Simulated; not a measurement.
# Ba2N3: the cost of one run

Program: an electronic-structure code. Level of theory: DFT PBE, scalar-relativistic, plane waves, PAW. These are calculated values, not measurements.

3 further runs of the same task are left out: 3 set aside as unsound or not needed.

## Step 1: The starting structure

It takes space group P-3m1 (No. 164, trigonal). The conventional cell has a = 4.122 Å, b = 4.122 Å, c = 6.412 Å, α = 90.00°, β = 90.00°, γ = 120.00°. Ba (site symmetry 3m) is surrounded by 7 N at 2.48 to 2.85 Å. N (site symmetry -3m) is surrounded by 6 Ba at 2.85 Å. Around N (site symmetry 3m) lie 4 Ba at 2.48 to 2.56 Å.

Structure file:

```xyz
5
Lattice="4.1215 0.0000 0.0000 -2.0608 3.5693 0.0000 0.0000 0.0000 6.4124" Properties=species:S:1:pos:R:3 pbc="T T T"
Ba    0.0000    2.3796    1.5710
Ba    2.0608    1.1898    4.8414
N     0.0000    0.0000    0.0000
N     0.0000    2.3796    4.1360
N     2.0608    1.1898    2.2764
```

This is candidate A: A-type sesquioxide type (P-3m1, No. 164).

(A quick probe on a coarse mesh, which set the mesh and smearing, is not shown.)

## Step 3: A loose first relaxation (candidate A)

Contents of input.yaml:

```yaml
crystal:
  lattice:
    - [4.1215042296, 0.0, 0.0]
    - [-2.0607521148, 3.5693273646, 0.0]
    - [0.0, 0.0, 6.4123910983]
  atoms:
    - { symbol: Ba, position: [0.3333333333, 0.6666666667, 0.245], spin: 0.14 }
    - { symbol: Ba, position: [0.6666666667, 0.3333333333, 0.755], spin: 0.14 }
    - { symbol: "N", position: [0.0, 0.0, 0.0], spin: 1.79 }
    - { symbol: "N", position: [0.3333333333, 0.6666666667, 0.645], spin: 1.48 }
    - { symbol: "N", position: [0.6666666667, 0.3333333333, 0.355], spin: 1.48 }
basis:
  ecutwfc: 420
kpoints:
  mp_grid: { grid: [6, 6, 4] }
hamiltonian:
  xc: pbe
scf:
  occupations: { method: gaussian, width: 0.1 }
  lower_state_search: "off"
output:
  forces: true
  stress: true
  eigenvalues: true
  populations: true
magnetization:
  spin_polarized: true
relax:
  adjacent_minimum: "off"
  f_tol: 0.04
  max_steps: 70
  cell: { stress_tol: 0.4 }
```

Started as:

```
$ dft run input.yaml --threads 1 --pin off --max-ram 2560MiB --backend cpu --events-out ev --progress --plain --runs-dir out
```

**Question.** How long does this run take on 1 thread of Intel Xeon Platinum 8488C (Sapphire Rapids), shared host, and how much memory does it need?

About 1.8 min, with a peak of 0.5 GiB.
